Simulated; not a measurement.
**MgMnSnRu: random occupations of a lattice**

The task, for MgMnSnRu: place the elements on a lattice in several ways and compare the relaxed cells.

Method: DFT PBE, scalar-relativistic, plane waves, PAW.

**1. The structure to begin with**

The cell holds 20 atoms (Mg5Mn5Ru5Sn5): a = 7.117 Å, b = 7.117 Å, c = 7.986 Å, α = 76.09°, β = 76.09°, γ = 85.46°.

The sites of an ideal hcp lattice, at a guessed lattice constant, take 5 Sn, 5 Ru, 5 Mn, 5 Mg (sublattices apart by semicolons), with a shake of 0.02 Å. Warren-Cowley parameters of the first shell (negative: unlike neighbours preferred): Mg-Mn -0.20, Mg-Ru +0.00, Mg-Sn +0.13, Mn-Ru +0.07, Mn-Sn +0.20, Ru-Sn -0.13. In a cell this small the draw can fall short of the order aimed at.

Coordinates:

```
Mg Mn Ru Sn
1.0
     4.52741   -2.61390   -4.82923
     4.52741   -2.61390    4.82923
    -1.50914   -7.84170    0.00000
Mg Mn Ru Sn
5 5 5 5
Direct
  0.14306 0.39004 0.60364
  0.54111 0.78606 0.99763
  0.36236 0.10534 0.40069
  0.45938 0.20917 0.99962
  0.25331 0.00754 0.80208
  0.64150 0.89062 0.60191
  0.44246 0.68888 0.40190
  0.24399 0.49256 0.20242
  0.34168 0.59258 0.80160
  0.56144 0.30942 0.60192
  0.83798 0.09241 0.79785
  0.06266 0.81014 0.59912
  0.85712 0.60672 0.40142
  0.15563 0.90713 0.20116
  0.75992 0.50854 0.79677
  0.93594 0.19569 0.40122
  0.04228 0.28947 0.99514
  0.74246 0.99209 0.20168
  0.96449 0.71072 0.99740
  0.66077 0.40751 0.19634
```

**2. Relaxation without symmetry, coarse mesh**

A cheap relaxation: coarse mesh, no symmetry, loose thresholds.

Contents of input.yaml:

```yaml
crystal:
  lattice:
    - [4.52740536, -2.61389869, -4.82923238]
    - [4.52740536, -2.61389869, 4.82923238]
    - [-1.50913512, -7.84169607, 0.0]
  atoms:
    - { symbol: Mg, position: [0.1430629476, 0.3900403219, 0.6036386367] }
    - { symbol: Mg, position: [0.541112169, 0.7860630966, 0.9976306038] }
    - { symbol: Mg, position: [0.3623604377, 0.1053417333, 0.4006861292] }
    - { symbol: Mg, position: [0.4593760706, 0.2091715207, 0.9996213682] }
    - { symbol: Mg, position: [0.2533065694, 0.007538295, 0.8020790451] }
    - { symbol: Mn, position: [0.6414954295, 0.890624445, 0.6019124022], spin: -4.0 }
    - { symbol: Mn, position: [0.4424633498, 0.6888803763, 0.4019022521], spin: -4.0 }
    - { symbol: Mn, position: [0.2439916958, 0.4925619464, 0.2024225718], spin: -4.0 }
    - { symbol: Mn, position: [0.3416837099, 0.5925765826, 0.8016001149], spin: 4.0 }
    - { symbol: Mn, position: [0.5614357184, 0.3094234704, 0.6019184913], spin: -4.0 }
    - { symbol: Ru, position: [0.8379807081, 0.0924113985, 0.7978512608] }
    - { symbol: Ru, position: [0.0626565108, 0.8101435151, 0.599118837] }
    - { symbol: Ru, position: [0.8571199554, 0.6067236515, 0.4014203084] }
    - { symbol: Ru, position: [0.1556337372, 0.9071272415, 0.2011598646] }
    - { symbol: Ru, position: [0.7599189304, 0.5085402364, 0.7967731509] }
    - { symbol: Sn, position: [0.9359406561, 0.1956939505, 0.4012214409] }
    - { symbol: Sn, position: [0.0422814428, 0.2894685074, 0.9951370716] }
    - { symbol: Sn, position: [0.7424603881, 0.99208839, 0.2016752179] }
    - { symbol: Sn, position: [0.9644910158, 0.7107207207, 0.9973994083] }
    - { symbol: Sn, position: [0.6607666925, 0.4075095916, 0.1963392631] }
  symmetry: { detect: false }
basis:
  ecutwfc: 420
kpoints:
  mp_grid: { grid: [2, 2, 2], shift: [0.5, 0.5, 0.5] }
hamiltonian:
  xc: pbe
scf:
  occupations: { method: gaussian, width: 0.1 }
  lower_state_search: "off"
output:
  forces: true
  stress: true
  eigenvalues: true
  populations: true
magnetization:
  spin_polarized: true
relax:
  adjacent_minimum: "off"
  f_tol: 0.04
  max_steps: 50
  cell: { stress_tol: 0.3 }
```

Command:

```console
dft run input.yaml --threads 4 --pin off --max-ram 9216MiB --backend cpu --events-out ev --progress --plain --runs-dir out
```

What it wrote, cut to the lines that bear on the results:

```text
Warning: RAYON_NUM_THREADS=4 ignored (pool sized by the plan → 4); use --threads N
[...]
Pseudopotentials: kind: paw
Pseudopotential: Mg, paw, valence charge 10, recommended cutoff 420 eV (normal), Mg.paw
Pseudopotential: Mn, paw, valence charge 15, recommended cutoff 420 eV (normal), Mn.paw
Pseudopotential: Ru, paw, valence charge 16, recommended cutoff 420 eV (normal), Ru.paw
Pseudopotential: Sn, paw, valence charge 14, recommended cutoff 420 eV (normal), Sn.paw
Functional definition: PBE
[...]
Crystal: 20 atoms, lattice volume = 381.000 Å³
Basis set: ecut = 420 eV, 7433 PW (Γ), exchange–correlation on 96×96×108 points (8 copies of the dense FFT grid, shifted against one another)
[...]
relax step   1: F+E_penalty+E_count = -88621.18083179 eV  Δ(F+E_penalty+E_count) = +0.000e0 eV  max|allowed force component| = 2.253e0 eV/Å  Δτ_max = 0.0000 Å  P = -7.984 GPa  Ω = 381.000 Å³  (29 SCF iters, dr2 threshold 1.00e-7 eV, accepted)
Crystal: 20 atoms, lattice volume = 349.537 Å³
[...]
Starting moments: Σ|m| = 20 μB on 5 of 20 sites; this step starts from the density that it was given
[...]
spin=Collinear: Kerker preconditioning applied to the charge; magnetization (m = ρ↑ − ρ↓) channel mixes plain (no charge-response kernel on spin).
[...]
SCF iter  10: F=—  HF=-88623.937501 eV  |F-HF|=—  |Δ(HF+E_count)|=   1.44e-4  Δρ=2.45e-4 (↑2.08e-4 ↓2.45e-4)  dr2=8.58e-4  dr2_m=3.05e-5  M=-11.220 μB ∫|m|=20.403 μB  β_m=0.58  ethr=3.69e-7  ⟨swp⟩=2.0  Hψ=2181  notcnv=0  defer=207
```

**3. The output, continued: elements placed on the hcp lattice with like neighbours**

Output, continued, cut to the lines that bear on the results:

```text
SCF iter  11: F=—  HF=-88623.937456 eV  |F-HF|=—  |Δ(HF+E_count)|=   4.43e-5  Δρ=8.46e-5 (↑8.46e-5 ↓8.01e-5)  dr2=1.90e-4  dr2_m=2.99e-6  M=-11.223 μB ∫|m|=20.406 μB  β_m=0.52  ethr=3.12e-7  ⟨swp⟩=2.0  Hψ=1356  notcnv=0  defer=207
[...]
SCF converged after 12 iterations
Magnetization: -10.9334 μB (132.0333 up, 142.9667 down)
Absolute magnetization: 18.7797 μB (∫|ρ↑−ρ↓|, with the PAW one-centre terms)
Spin contamination: 4.1145 ħ² per cell (⟨S²⟩ above its minimum at these occupations)
[...]
```

[end of part 1 of 3]

Wall times with 20 atoms in the input, where recorded: PBE single point (3 runs), 4.4 to 5.7 min each; PBE cell relaxation, 6.2 min. They ran on 4 threads of Intel Xeon 6975P-C (Granite Rapids). The times give a sense of scale, and aren't a controlled comparison. The hosts were shared with other jobs. The program was a development build.
